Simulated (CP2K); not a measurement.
**CH3F3Si (methyltrifluorosilane): HF/STO-3G**

What is the vertical ionisation energy of CH3F3Si (methyltrifluorosilane) at HF/STO-3G? 

Program for the calculation: CP2K 2026.2.

1 further run of the same task is left out (set aside as unsound or not needed).

### Step 1. The structure to begin with

The species is CH3F3Si (8 atoms), meant as a singlet with charge 0. As SMILES, `C[Si](F)(F)F`. The shape is that of a PBE0-D4/def2-TZVP optimisation.

Bond lengths: C1–Si2 1.828 Å, Si2–F3 1.579 Å, Si2–F4 1.579 Å, Si2–F5 1.579 Å, C1–H6 1.092 Å, C1–H7 1.092 Å, C1–H8 1.092 Å. Some angles: C1–Si2–F3 111.8°, C1–Si2–F4 111.8°, C1–Si2–F5 111.8°, F3–Si2–F4 107.1°, F3–Si2–F5 107.1°, F4–Si2–F5 107.1°, Si2–C1–H6 110.5°, Si2–C1–H7 110.5°, Si2–C1–H8 110.5°, H6–C1–H7 108.4°.

### Step 2. A single-point energy at HF/STO-3G

The input, mol.inp:

```
&global
  project_name mol
  run_type ENERGY
  print_level MEDIUM
&end global

&force_eval
  method Quickstep
  &dft
    basis_set_file_name ./sto_3g.basis
    potential_file_name POTENTIAL
    &qs
      method GAPW
      eps_default 1.0E-10
    &end qs
    &mgrid
      cutoff 280
      rel_cutoff 50
      ngrids 4
    &end mgrid
    ! cluster boundary conditions
    &poisson
      periodic NONE
      poisson_solver MULTIPOLE
    &end poisson
    &scf
      scf_guess ATOMIC
      eps_scf 1.0E-07
      max_scf 100
      added_mos 3
      &diagonalization
        algorithm STANDARD
      &end diagonalization
      &mixing
        method DIRECT_P_MIXING
        alpha 0.4
      &end mixing
    &end scf
    ! exchange and correlation
    &xc
      &xc_functional NONE
      &end xc_functional
      &hf
        fraction 1
        &screening
          eps_schwarz 1.0E-10
        &end screening
        &memory
          max_memory 1050
        &end memory
      &end hf
    &end xc
    &print
      &moments
        periodic F
        reference COM
        max_moment 1
      &end moments
      &mo ON
        energies T
        occupation_numbers T
        ndigits 6
        &each
          qs_scf 0
        &end each
        add_last NUMERIC
      &end mo
      &lowdin ON
      &end lowdin
      &hirshfeld OFF
      &end hirshfeld
    &end print
  &end dft
  &subsys
    &cell
      abc 10.6 9.9 10.5
      periodic NONE
    &end cell
    &coord
      SCALED T
      C    0.40970755   0.45978788   0.56858571
      Si   0.55198113   0.49253535   0.47521429
      F    0.67184906   0.42296970   0.53574762
      F    0.53939623   0.43753535   0.33464286
      F    0.58133962   0.64854545   0.46555714
      H    0.39113208   0.35145455   0.57387143
      H    0.42055660   0.49843434   0.66535714
      H    0.32815094   0.50891919   0.52514762
    &end coord
    &kind C
      basis_set STO-3G
      potential ALL
      lebedev_grid 194
      radial_grid 100
    &end kind
    &kind Si
      basis_set STO-3G
      potential ALL
      lebedev_grid 194
      radial_grid 100
    &end kind
    &kind F
      basis_set STO-3G
      potential ALL
      lebedev_grid 194
      radial_grid 100
    &end kind
    &kind H
      basis_set STO-3G
      potential ALL
      lebedev_grid 194
      radial_grid 100
    &end kind
  &end subsys
&end force_eval
```

On the command line:

```bash
$ OMP_NUM_THREADS=1 cp2k.psmp mol.inp > mol.out
```

The program printed:

```text
CP2K| version string:                                       CP2K version 2026.2
[...]
 GLOBAL| Method name                                                        CP2K
[...]
 GLOBAL| Run type                                                         ENERGY
[...]
 DFT| Spin restricted Kohn-Sham (RKS) calculation                            RKS
 DFT| Multiplicity                                                             1
[...]
 DFT| Charge                                                                   0
[...]
 QS| Method:                                                                GAPW
[...]
 QS| Density cutoff [a.u.]:                                                140.0
[...]
 QS| Relative density cutoff [a.u.]:                                        25.0
[...]
                             - Atoms:                                          8
[...]
                             - Spherical basis functions:                     32
[...]
 Number of electrons:                                                         50
[...]
     1 P_Mix/Diag. 0.40E+00    1.0     1.39353514      -618.2730020639 -6.18E+02
[...]
    16 DIIS/Diag.  0.80E-07    0.2     0.00000008      -618.9617946428 -5.68E-13
  *** SCF run converged in    16 steps ***
[...]
  Overlap energy of the core charge distribution:               0.00000269013685
  Self energy of the core charge distribution:               -472.69474479478146
  Core Hamiltonian energy:                                   -172.15147264300191
  Hartree energy:                                             105.03118933537188
  Exchange-correlation energy:                                  0.00000000000000
  Hartree-Fock Exchange energy:                               -57.87585816649137
[...]
                     Mulliken Population Analysis
 #  Atom  Element  Kind  Atomic population                           Net charge
       1     C        1          6.416256                             -0.416256
       2     Si       2         12.711395                              1.288605
       3     F        3          9.356315                             -0.356315
       4     F        3          9.356261                             -0.356261
       5     F        3          9.356217                             -0.356217
       6     H        4          0.934555                              0.065445
       7     H        4          0.934518                              0.065482
       8     H        4          0.934484                              0.065516
 # Total charge                             50.000000                  0.000000
[...]
  Dipole moment [Debye]
    X= -0.1243979E+01 Y= -0.2663694E+00 Z=  0.8086633E+00  Total=      1.5074394
 ENERGY| Total FORCE_EVAL ( QS ) energy [hartree]           -618.961794642807945
[...]
```

Run time: 5.7 s. Hardware: 1 thread of Arm Neoverse V1, shared host; peak memory 0.53 GiB.

### Step 3. The doublet cation, same level

The input, molecule.xyz:

```xyz
8

C     -0.805300    -0.182700     0.524000
Si     0.702800     0.141500    -0.456400
F      1.973400    -0.547200     0.179200
F      0.569400    -0.403000    -1.932400
F      1.014000     1.686000    -0.557800
H     -1.002200    -1.255200     0.579500
H     -0.690300     0.199900     1.540100
H     -1.669800     0.303700     0.067900
```

The input, mol.inp:

```
&GLOBAL
    PROJECT mol
    RUN_TYPE ENERGY
    PRINT_LEVEL MEDIUM
&END GLOBAL

&FORCE_EVAL
    METHOD QUICKSTEP
    &DFT
        BASIS_SET_FILE_NAME ./sto_3g.basis
        POTENTIAL_FILE_NAME POTENTIAL
        CHARGE 1
        MULTIPLICITY 2
        UKS T
        ! Quickstep
        &QS
            METHOD GAPW
            EPS_DEFAULT 1.0E-10
        &END QS
        &MGRID
            CUTOFF 280
            REL_CUTOFF 50
            NGRIDS 4
        &END MGRID
        ! isolated system
        &POISSON
            PERIODIC NONE
            POISSON_SOLVER MULTIPOLE
        &END POISSON
        ! SCF settings
        &SCF
            SCF_GUESS ATOMIC
            EPS_SCF 1.0E-06
            MAX_SCF 40
            &OT
                MINIMIZER CG
                PRECONDITIONER FULL_ALL
            &END OT
            &OUTER_SCF
                EPS_SCF 1.0E-06
                MAX_SCF 8
            &END OUTER_SCF
        &END SCF
        ! exchange and correlation
        &XC
            &XC_FUNCTIONAL NONE
            &END XC_FUNCTIONAL
            &HF
                FRACTION 1
                &SCREENING
                    EPS_SCHWARZ 1.0E-10
                &END SCREENING
                &MEMORY
                    MAX_MEMORY 1050
                &END MEMORY
            &END HF
        &END XC
        &PRINT
            &MOMENTS
                PERIODIC F
                REFERENCE COM
                MAX_MOMENT 1
            &END MOMENTS
            &MO_CUBES
                NLUMO 1
                NHOMO -1
                WRITE_CUBE F
            &END MO_CUBES
            &LOWDIN ON
            &END LOWDIN
            &HIRSHFELD OFF
            &END HIRSHFELD
        &END PRINT
    &END DFT
    ! atoms, cell and kinds
    &SUBSYS
        ! vacuum box
        &CELL
            ABC 10.6 9.9 10.5
            PERIODIC NONE
        &END CELL
        &TOPOLOGY
            COORD_FILE_NAME molecule.xyz
            COORD_FILE_FORMAT XYZ
            &CENTER_COORDINATES
            &END CENTER_COORDINATES
        &END TOPOLOGY
        &KIND C
            BASIS_SET STO-3G
            POTENTIAL ALL
            LEBEDEV_GRID 194
            RADIAL_GRID 100
        &END KIND
        &KIND Si
            BASIS_SET STO-3G
            POTENTIAL ALL
            LEBEDEV_GRID 194
            RADIAL_GRID 100
        &END KIND
        &KIND F
            BASIS_SET STO-3G
            POTENTIAL ALL
            LEBEDEV_GRID 194
            RADIAL_GRID 100
        &END KIND
        &KIND H
            BASIS_SET STO-3G
            POTENTIAL ALL
            LEBEDEV_GRID 194
            RADIAL_GRID 100
        &END KIND
    &END SUBSYS
&END FORCE_EVAL
```

On the command line:

```bash
$ OMP_NUM_THREADS=1 cp2k.psmp mol.inp > mol.out
```

The program printed (excerpt; [...] marks lines left out):

```text
CP2K| version string:                                       CP2K version 2026.2
[...]
 GLOBAL| Method name                                                        CP2K
[...]
 GLOBAL| Run type                                                         ENERGY
[...]
 DFT| Spin unrestricted (spin-polarized) Kohn-Sham calculation               UKS
 DFT| Multiplicity                                                             2
[...]
 DFT| Charge                                                                   1
[...]
 QS| Method:                                                                GAPW
[...]
 QS| Density cutoff [a.u.]:                                                140.0
[...]
 QS| Relative density cutoff [a.u.]:                                        25.0
[...]
                             - Atoms:                                          8
[...]
                             - Spherical basis functions:                     32
[...]
 Number of electrons:                                                         25
[...]
     1 OT CG       0.15E+00    1.1     0.30212041      -590.1460503797 -5.90E+02
[...]
    18 OT CG       0.12E+01    0.4     0.00000076      -618.6297944343 -1.61E-09
  *** SCF run converged in    18 steps ***
[...]
  Overlap energy of the core charge distribution:               0.00000269013624
  Self energy of the core charge distribution:               -472.69474479478146
  Core Hamiltonian energy:                                   -174.38296436384908
  Hartree energy:                                             107.27037119470712
  Exchange-correlation energy:                                  0.00000000000000
  Hartree-Fock Exchange energy:                               -57.16132568481142
[...]
                     Mulliken Population Analysis
 #  Atom  Element  Kind  Atomic population (alpha,beta) Net charge  Spin moment
       1     C        1         3.245832     3.136790    -0.382622     0.109042
       2     Si       2         6.295433     6.386961     1.317606    -0.091528
       3     F        3         4.638126     4.625778    -0.263904     0.012348
       4     F        3         4.879072     3.909014     0.211914     0.970058
[...]
  Dipole moment [Debye]
    X= -0.2508614E+01 Y= -0.1872265E+01 Z= -0.2410630E+01  Total=      3.9509055
[...]
 HOMO - LUMO gap [eV] :   10.885479
 ENERGY| Total FORCE_EVAL ( QS ) energy [hartree]           -618.629794434271048
[...]
```

Run time: 40 s. Hardware: 1 thread of Arm Neoverse V1, shared host; peak memory 0.56 GiB.

### Step 4. Outcome

Level: HF/STO-3G.

```
                                          quantity          value
                     singlet CH3F3Si: total energy  -618.96179 Eh
                    singlet CH3F3Si: dipole moment         1.51 D
                      singlet CH3F3Si: HOMO energy      -10.46 eV
                      singlet CH3F3Si: LUMO energy       12.92 eV
                    singlet CH3F3Si: HOMO–LUMO gap       23.38 eV
                      doublet cation: total energy  -618.62979 Eh
doublet cation: HOMO energy (highest over α and β)      -17.48 eV
 doublet cation: LUMO energy (lowest over α and β)       -6.59 eV
                              doublet cation: ⟨S²⟩          0.754
vertical ionisation energy (to the doublet cation)       9.034 eV
```

Removing an electron at fixed nuclei costs 9.03 eV (872 kJ/mol). The negative HOMO energy of the first species, 10.46 eV, lies 1.43 eV above that difference. In a minimal basis such a difference can be off by several eV, whatever the method.
